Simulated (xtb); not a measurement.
# A workflow on CH3BN2S (SMILES NB1N=CS1), part 2 of 2

xtb 6.7.1. The steps go on from the part before.

### 4 A reaction path at GFN2-xTB (path alp 1.2, path anopt 10, path kpull -0.015, path kpush 0.003) (run 3)

The input, product.xyz:

```xyz
8

N     -0.572276     1.523936    -0.135781
B     -0.081905     0.254231    -0.056118
N     -0.058425    -0.779663     1.007149
C      0.558097    -1.610558     0.266609
S      0.837284    -0.846743    -1.304491
H     -0.505411     2.100510    -0.958722
H     -1.048985     1.966827     0.632741
H      0.868831    -2.611301     0.522733
```

The input, input.inp:

```
$path
   nrun=1
   npoint=15
   anopt=10
   kpush=0.003
   kpull=-0.015
   ppull=0.05
   alp=1.2
$end
```

The input, start.xyz:

```xyz
8
CH3BN2S
N     -0.578840     1.521830    -0.131030
B     -0.077370     0.256550    -0.049540
N     -0.290090    -0.881670     0.877630
C      0.531120    -1.622900     0.249140
S      1.178350    -0.696430    -1.112370
H     -1.250230     1.879060     0.529160
H     -0.317630     2.184150    -0.842980
H      0.804700    -2.640570     0.479990
```

The run is started by

```sh
xtb start.xyz --input input.inp --path product.xyz --gfn 2 | tee run.log
```

Output, shortened:

```text
* xtb version 6.7.1
[...]
          :  # basis functions                  29          :
[...]
          :  # electrons                        26          :
[...]
          :  Hamiltonian                  GFN2-xTB          :
[...]
          :  net charge                          0          :
          :  unpaired electrons                  0          :
[...]
   *** convergence criteria satisfied after 12 iterations ***
[...]
         ::                     SUMMARY                     ::
         :::::::::::::::::::::::::::::::::::::::::::::::::::::
         :: total energy             -13.987617670850 Eh    ::
         :: gradient norm              0.000222069872 Eh/a0 ::
         :: HOMO-LUMO gap              2.498580121088 eV    ::
         ::.................................................::
         :: SCC energy               -14.139340569041 Eh    ::
         :: -> isotropic ES            0.054655787876 Eh    ::
         :: -> anisotropic ES          0.001975619139 Eh    ::
         :: -> anisotropic XC          0.010481028362 Eh    ::
         :: -> dispersion             -0.004648790959 Eh    ::
         :: repulsion energy           0.151722898191 Eh    ::
         :: add. restraining           0.000000000000 Eh    ::
         :: total charge               0.000000000000 e     ::
         :::::::::::::::::::::::::::::::::::::::::::::::::::::
[...]
        13        2.0000           -0.3700865             -10.0706 (HOMO)
        14                         -0.2782654              -7.5720 (LUMO)
[...]
     #   Z          covCN         q      C6AA      α(0)
     1   7 N        2.562    -0.316    28.144     7.879
     2   5 B        3.075     0.399    15.627     6.594
     3   7 N        1.942    -0.357    30.120     8.138
     4   6 C        3.317     0.141    23.067     7.653
     5  16 S        2.057    -0.310   154.516    20.921
     6   1 H        0.860     0.199     1.112     1.652
     7   1 H        0.860     0.196     1.129     1.664
     8   1 H        0.926     0.048     2.345     2.395
[...]
          | TOTAL ENERGY              -13.987617670850 Eh   |
          | GRADIENT NORM               0.000222069872 Eh/α |
          | HOMO-LUMO GAP               2.498580121088 eV   |
           -------------------------------------------------
[...]
```

Standard error:

```text
normal termination of xtb
```

It took 0.91 s on 1 thread of Intel Xeon 6975P-C (Granite Rapids), shared host.

### 5 Results

This closing draws on all 2 parts.

```
                                       quantity          value
       run 1, GFN2-xTB: total energy at the end   -13.98762 Eh
                 run 1, GFN2-xTB: dipole moment         3.12 D
                   run 1, GFN2-xTB: HOMO energy      -10.07 eV
                   run 1, GFN2-xTB: LUMO energy       -7.57 eV
                 run 1, GFN2-xTB: HOMO–LUMO gap        2.50 eV
             run 1, GFN2-xTB: dispersion energy  -12.21 kJ/mol
run 1, GFN2-xTB: mean polarisability (D4 model)     56.9 bohr³
               rotamer: total energy at the end   -13.98762 Eh
                         rotamer: dipole moment         3.12 D
                           rotamer: HOMO energy      -10.07 eV
                           rotamer: LUMO energy       -7.57 eV
                         rotamer: HOMO–LUMO gap        2.50 eV
                     rotamer: dispersion energy  -12.21 kJ/mol
        rotamer: mean polarisability (D4 model)     56.9 bohr³
```

In words: Mulliken charges (run 1, GFN2-xTB) run from -0.36 on N3 to +0.40 on B2. The optimisation (rotamer) took 20 steps and changed the energy by -0.639 eV. Mulliken charges (run 3, GFN2-xTB) run from -0.36 on N3 to +0.40 on B2.
